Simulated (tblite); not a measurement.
**C2H8BSi− (SMILES [BH3-][SiH]1CC1) at GFN2-xTB**

What is the adiabatic electron affinity of C2H8BSi− at GFN2-xTB? Input form: an ASE script.

Program for the calculation: tblite 0.8.0.

6 further runs of the same task are left out: 3 that didn't finish, 3 set aside as unsound or not needed.

## Step 1: The molecule

C2H8BSi− has 12 atoms, charge -1, and is taken as a singlet. As SMILES, `[BH3-][SiH]1CC1`. Geometry: relaxed at GFN2-xTB. The run starts from this shape.

Bond lengths: B1–Si2 1.960 Å, Si2–C3 1.912 Å, Si2–C4 1.912 Å, C3–C4 1.523 Å, B1–H5 1.223 Å, B1–H6 1.224 Å, B1–H7 1.217 Å, Si2–H8 1.509 Å, C3–H9 1.086 Å, C3–H10 1.086 Å, C4–H11 1.086 Å, C4–H12 1.086 Å. Some angles: B1–Si2–C3 132.2°, B1–Si2–C4 132.3°, C3–Si2–C4 46.9°, Si2–C3–C4 66.5°, Si2–C4–C3 66.5°, B1–Si2–H8 122.4°, C3–Si2–H8 99.5°, C4–Si2–H8 99.5°, Si2–B1–H5 109.5°, Si2–B1–H6 109.2°.

## Step 2: A structure relaxation at GFN2-xTB

File job.py:

```python
import json
import numpy as np
from ase import Atoms
from ase.units import Bohr
from tblite.ase import TBLite
from ase.units import Debye
from ase.optimize import LBFGS

atoms = Atoms(["B", "Si", "C", "C", "H", "H", "H", "H", "H", "H", "H", "H"], positions=Bohr * np.array([
    [-2.474672, 2.849159, -1.175372],
    [-0.944806, -0.045410, 0.557318],
    [2.471667, -0.813130, 1.447455],
    [1.378480, -2.587073, -0.536909],
    [-4.397071, 2.167251, -2.262739],
    [-3.106653, 4.426816, 0.393082],
    [-1.070209, 3.837316, -2.704330],
    [-2.304086, -1.498685, 2.600754],
    [4.010150, 0.377567, 0.793080],
    [2.966322, -1.700810, 3.229844],
    [2.258166, -2.465563, -2.387499],
    [1.212713, -4.547456, 0.045297],
]))
start = atoms.get_positions()

atoms.calc = TBLite(method="GFN2-xTB", charge=-1, verbosity=0)
opt = LBFGS(atoms, trajectory="opt.traj", logfile="-")
done = opt.run(fmax=0.01, steps=300)
print("converged:", done, "after", opt.nsteps, "steps")
print(f"Energy: {atoms.get_potential_energy():.6f} eV")
print(f"Dipole: {np.linalg.norm(atoms.get_dipole_moment()) / Debye:.4f} D")
for a, q in zip(atoms, atoms.get_charges()):
    print(f"{a.symbol}{a.index + 1} {q:+.4f}")
print("Final positions (angstrom):")
for a in atoms:
    print(f"{a.symbol:<2} {a.x:12.6f} {a.y:12.6f} {a.z:12.6f}")
print(f"largest displacement {np.linalg.norm(atoms.positions - start, axis=1).max():.4f} angstrom")
json.dump(dict(energy=atoms.get_potential_energy(), forces=atoms.get_forces().tolist(), dipole=atoms.get_dipole_moment().tolist(), charges=atoms.get_charges().tolist(),
               symbols=atoms.get_chemical_symbols(), start=start.tolist(), final=atoms.positions.tolist(), success=bool(done)), open("results.json", "w"))
```

Launch:

```
python job.py
```

Standard output:

```text
Step     Time          Energy          fmax
LBFGS:    0 hh:mm:ss     -311.991984        0.012387
LBFGS:    1 hh:mm:ss     -311.991991        0.011019
LBFGS:    2 hh:mm:ss     -311.992009        0.007011
converged: True after 2 steps
Energy: -311.992009 eV
Dipole: 4.5578 D
B1 +0.1272
Si2 +0.3622
C3 -0.1615
C4 -0.1616
H5 -0.2710
H6 -0.2727
H7 -0.2496
H8 -0.1773
H9 -0.0509
H10 -0.0469
H11 -0.0510
H12 -0.0470
Final positions (angstrom):
B     -1.310136     1.507923    -0.622617
Si    -0.499957    -0.023550     0.294864
C      1.307935    -0.430491     0.766068
C      0.729580    -1.368850    -0.284215
H     -2.327504     1.146049    -1.197606
H     -1.643126     2.342756     0.208306
H     -0.566032     2.030508    -1.430448
H     -1.219250    -0.793014     1.376134
H      2.122058     0.199874     0.419758
H      1.569824    -0.900112     1.709325
H      1.195035    -1.304747    -1.263550
H      0.641574    -2.406356     0.023971
largest displacement 0.0011 angstrom
```

It took 0.74 s on 1 thread of Arm Neoverse V1, shared host.

Steps, from the record of the run:

```tsv
step	energy from the first frame kept (eV)	largest force (eV/Å)
0	0.0000	0.0124
1	0.0000	0.0110
2	0.0000	0.0070
```

After the run. Bond lengths: B1–Si2 1.961 Å, Si2–C3 1.912 Å, Si2–C4 1.912 Å, C3–C4 1.523 Å, B1–H5 1.223 Å, B1–H6 1.224 Å, B1–H7 1.216 Å, Si2–H8 1.510 Å, C3–H9 1.086 Å, C3–H10 1.086 Å, C4–H11 1.086 Å, C4–H12 1.086 Å. Some angles: B1–Si2–C3 132.2°, B1–Si2–C4 132.3°, C3–Si2–C4 46.9°, Si2–C3–C4 66.5°, Si2–C4–C3 66.5°, B1–Si2–H8 122.4°, C3–Si2–H8 99.5°, C4–Si2–H8 99.5°, Si2–B1–H5 109.4°, Si2–B1–H6 109.1°.

## Step 3: Doublet [C2H8BSi]2− at the same level

File calc.py:

```python
import json
import numpy as np
from ase import Atoms
from ase.units import Bohr
from tblite.ase import TBLite
from ase.units import kcal, mol as mol_
from ase.units import Debye
from ase.optimize import LBFGS

mol = Atoms(["B", "Si", "C", "C", "H", "H", "H", "H", "H", "H", "H", "H"], positions=Bohr * np.array([
    [-2.474672, 2.849159, -1.175372],
    [-0.944806, -0.045410, 0.557318],
    [2.471667, -0.813130, 1.447455],
    [1.378480, -2.587073, -0.536909],
    [-4.397071, 2.167251, -2.262739],
    [-3.106653, 4.426816, 0.393082],
    [-1.070209, 3.837316, -2.704330],
    [-2.304086, -1.498685, 2.600754],
    [4.010150, 0.377567, 0.793080],
    [2.966322, -1.700810, 3.229844],
    [2.258166, -2.465563, -2.387499],
    [1.212713, -4.547456, 0.045297],
]))
start = mol.get_positions()

mol.calc = TBLite(method="GFN2-xTB", charge=-2, multiplicity=2, verbosity=0)
opt = LBFGS(mol, trajectory="opt.traj", logfile="-")
done = opt.run(fmax=0.01, steps=300)
print("converged:", done, "after", opt.nsteps, "steps")
print(f"Energy: {mol.get_potential_energy() / (kcal / mol_):.6f} kcal/mol")
print(f"Dipole: {np.linalg.norm(mol.get_dipole_moment()) / Debye:.4f} D")
for a, q in zip(mol, mol.get_charges()):
    print(f"{a.symbol}{a.index + 1} {q:+.4f}")
print("Final positions (angstrom):")
for a in mol:
    print(f"{a.symbol:<2} {a.x:12.6f} {a.y:12.6f} {a.z:12.6f}")
print(f"largest displacement {np.linalg.norm(mol.positions - start, axis=1).max():.4f} angstrom")
json.dump(dict(energy=mol.get_potential_energy(), forces=mol.get_forces().tolist(), dipole=mol.get_dipole_moment().tolist(), charges=mol.get_charges().tolist(),
               symbols=mol.get_chemical_symbols(), start=start.tolist(), final=mol.positions.tolist(), success=bool(done)), open("results.json", "w"))
```

Launch:

```
python calc.py
```

Standard output:

```text
Step     Time          Energy          fmax
LBFGS:    0 hh:mm:ss     -309.119581        2.610605
LBFGS:    1 hh:mm:ss     -309.234160        1.057426
LBFGS:    2 hh:mm:ss     -309.299788        0.675210
LBFGS:    3 hh:mm:ss     -309.338579        0.573793
LBFGS:    4 hh:mm:ss     -309.375260        0.584614
LBFGS:    5 hh:mm:ss     -309.405850        0.504549
LBFGS:    6 hh:mm:ss     -309.426570        0.365866
LBFGS:    7 hh:mm:ss     -309.434961        0.237403
LBFGS:    8 hh:mm:ss     -309.438159        0.143245
LBFGS:    9 hh:mm:ss     -309.440142        0.155757
LBFGS:   10 hh:mm:ss     -309.441778        0.133092
LBFGS:   11 hh:mm:ss     -309.442977        0.126920
LBFGS:   12 hh:mm:ss     -309.443616        0.074066
LBFGS:   13 hh:mm:ss     -309.443938        0.062058
LBFGS:   14 hh:mm:ss     -309.444243        0.096525
LBFGS:   15 hh:mm:ss     -309.444663        0.140244
LBFGS:   16 hh:mm:ss     -309.445788        0.236507
LBFGS:   17 hh:mm:ss     -309.443390        0.760247
LBFGS:   18 hh:mm:ss     -309.451149        0.464441
LBFGS:   19 hh:mm:ss     -309.457440        0.574298
LBFGS:   20 hh:mm:ss     -309.449839        0.304124
LBFGS:   21 hh:mm:ss     -309.444020        0.090570
LBFGS:   22 hh:mm:ss     -309.443937        0.036800
LBFGS:   23 hh:mm:ss     -309.443958        0.030804
LBFGS:   24 hh:mm:ss     -309.443930        0.040184
LBFGS:   25 hh:mm:ss     -309.443921        0.044257
LBFGS:   26 hh:mm:ss     -309.443636        0.169402
[... 103 lines of this table left out ...]
LBFGS:  130 hh:mm:ss     -309.791899        0.055334
LBFGS:  131 hh:mm:ss     -309.792172        0.057957
LBFGS:  132 hh:mm:ss     -309.792363        0.062673
LBFGS:  133 hh:mm:ss     -309.792504        0.066084
LBFGS:  134 hh:mm:ss     -309.792685        0.066615
LBFGS:  135 hh:mm:ss     -309.792965        0.065225
LBFGS:  136 hh:mm:ss     -309.793504        0.072499
LBFGS:  137 hh:mm:ss     -309.794104        0.054787
LBFGS:  138 hh:mm:ss     -309.794510        0.042879
LBFGS:  139 hh:mm:ss     -309.794625        0.020730
LBFGS:  140 hh:mm:ss     -309.794668        0.014214
LBFGS:  141 hh:mm:ss     -309.794691        0.011741
LBFGS:  142 hh:mm:ss     -309.794705        0.009311
converged: True after 142 steps
Energy: -7144.035672 kcal/mol
Dipole: 3.5905 D
B1 +0.2176
Si2 +0.0726
C3 -0.0739
C4 -0.2478
H5 -0.3753
H6 -0.3573
H7 -0.3413
H8 -0.2262
H9 -0.1237
H10 -0.1670
H11 -0.2006
H12 -0.1771
Final positions (angstrom):
B     -1.367319     1.745690    -0.352812
Si    -0.646766     0.146018     0.517871
C      1.114067    -0.590510     0.590437
C      1.098953    -1.549154    -0.569965
H     -2.605217     1.779808    -0.150523
H     -0.922745     2.817740     0.113227
H     -1.220005     1.821936    -1.585795
H     -1.538085    -1.064344     0.588828
H      1.849462     0.213488     0.410317
H      1.397470    -1.012781     1.599773
H      2.152887    -1.775990    -0.933743
H      0.687298    -2.531912    -0.227625
largest displacement 1.2546 angstrom
```

It took 1.7 s on 1 thread of Arm Neoverse V1, shared host.

The path in brief:

```tsv
step	energy from the first frame kept (eV)	largest force (eV/Å)
0	0.0000	2.6106
6	-0.3070	0.3659
12	-0.3240	0.0741
18	-0.3316	0.4644
24	-0.3243	0.0402
30	-0.2682	2.0715
36	-0.2799	1.9033
42	-0.3254	0.9621
48	-0.3262	0.9482
54	-0.4198	0.7231
60	-0.5367	0.2844
66	-0.5608	0.1553
72	-0.5743	0.1893
78	-0.6080	0.1965
84	-0.6271	0.1085
90	-0.6356	0.1375
96	-0.6437	0.1333
102	-0.6464	0.1088
108	-0.6495	0.1272
114	-0.6623	0.1093
120	-0.6675	0.0864
126	-0.6710	0.0884
132	-0.6728	0.0627
138	-0.6749	0.0429
142	-0.6751	0.0093
```

After the run. Bond lengths: B1–Si2 1.959 Å, Si2–C3 1.910 Å, C3–C4 1.505 Å, B1–H5 1.255 Å, B1–H6 1.251 Å, B1–H7 1.244 Å, Si2–H8 1.505 Å, C3–H9 1.104 Å, C3–H10 1.130 Å, C4–H11 1.138 Å, C4–H12 1.119 Å. Some angles: B1–Si2–C3 132.1°, Si2–C3–C4 101.9°, B1–Si2–H8 117.4°, C3–Si2–H8 103.5°, Si2–B1–H5 108.3°, Si2–B1–H6 113.8°, Si2–B1–H7 116.6°, Si2–C3–H9 109.1°, Si2–C3–H10 114.2°, C4–C3–H9 110.2°.

## Step 4: Results

At GFN2-xTB:

```
                                                                quantity         value
                               singlet C2H8BSi−: total energy at the end  -11.46549 Eh
                            doublet [C2H8BSi]2−: total energy at the end  -11.38475 Eh
adiabatic electron affinity (to the doublet dianion, no zero-point term)     -2.197 eV
```

**Reading.** No empirical shift is applied, and without it xTB methods put this difference several eV too high. The adiabatic electron affinity (to the doublet dianion, no zero-point term) is −2.20 eV (−212 kJ/mol). A negative value puts this state of the anion above the relaxed parent: the electron is not bound at this level, and such a value depends on the basis. The second species lost a bond as it relaxed, so this leads to another structure. The optimisation (singlet C2H8BSi−) took 2 steps and changed the energy by -0.000 eV. Mulliken charges (singlet C2H8BSi−) run from -0.27 on H6 to +0.36 on Si2.
